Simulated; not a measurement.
# CCl3NOSi: geometry optimisation

The runs use an electronic-structure code; RKS BHLYP-D4/def2-SVP.

## 1. Where the work starts

SMILES `O=C=N[Si](Cl)(Cl)Cl`, 7 atoms, charge 0, spin multiplicity 1.

Atoms are counted from 1 here; the program's logs count them from 0.

Bond lengths: O1–C2 1.177 Å, C2–N3 1.212 Å, N3–Si4 1.699 Å, Si4–Cl5 2.052 Å, Si4–Cl6 2.052 Å, Si4–Cl7 2.052 Å. Angles: O1–C2–N3 180.0°, C2–N3–Si4 179.7°, N3–Si4–Cl5 109.4°, N3–Si4–Cl6 109.4°, N3–Si4–Cl7 109.4°, Cl5–Si4–Cl6 109.6°, Cl5–Si4–Cl7 109.6°, Cl6–Si4–Cl7 109.6°.

As a file:

| atom | x (Å) | y (Å) | z (Å) |
| --- | --- | --- | --- |
| O1 | 0.3688 | 2.6415 | 1.6311 |
| C2 | 0.2324 | 1.6474 | 1.0159 |
| N3 | 0.0914 | 0.6243 | 0.3822 |
| Si4 | -0.1002 | -0.8133 | -0.5029 |
| Cl5 | -1.6576 | -1.8936 | 0.2827 |
| Cl6 | 1.6260 | -1.9170 | -0.3917 |
| Cl7 | -0.4997 | -0.3574 | -2.4631 |

## 2. Relaxation

input.yaml

```yaml
crystal:
  periodic: [false, false, false]
  atoms:
    - { symbol: O, position_ang: [0.368838, 2.641545, 1.631139] }
    - { symbol: C, position_ang: [0.232395, 1.647394, 1.015938] }
    - { symbol: "N", position_ang: [0.091407, 0.624315, 0.382205] }
    - { symbol: Si, position_ang: [-0.100161, -0.813331, -0.502918] }
    - { symbol: Cl, position_ang: [-1.657609, -1.893574, 0.282692] }
    - { symbol: Cl, position_ang: [1.625986, -1.916994, -0.391666] }
    - { symbol: Cl, position_ang: [-0.499657, -0.357356, -2.463089] }
basis:
  gaussian: { orbitals: def2-SVP }
hamiltonian:
  xc: { name: BHLYP }
  dispersion: d4
output:
  forces: true
relax:
  f_tol: 0.003
  max_steps: 120
```

Command:

```sh
$ dft run input.yaml --threads 1 --pin off --max-ram 2560MiB --backend cpu --events-out ev --progress --plain --runs-dir out
```

**Question.** How long does this run take on 1 thread of Arm Neoverse V2, shared host, and how much memory does it need?

About 47 s, with a peak of 0.28 GiB.
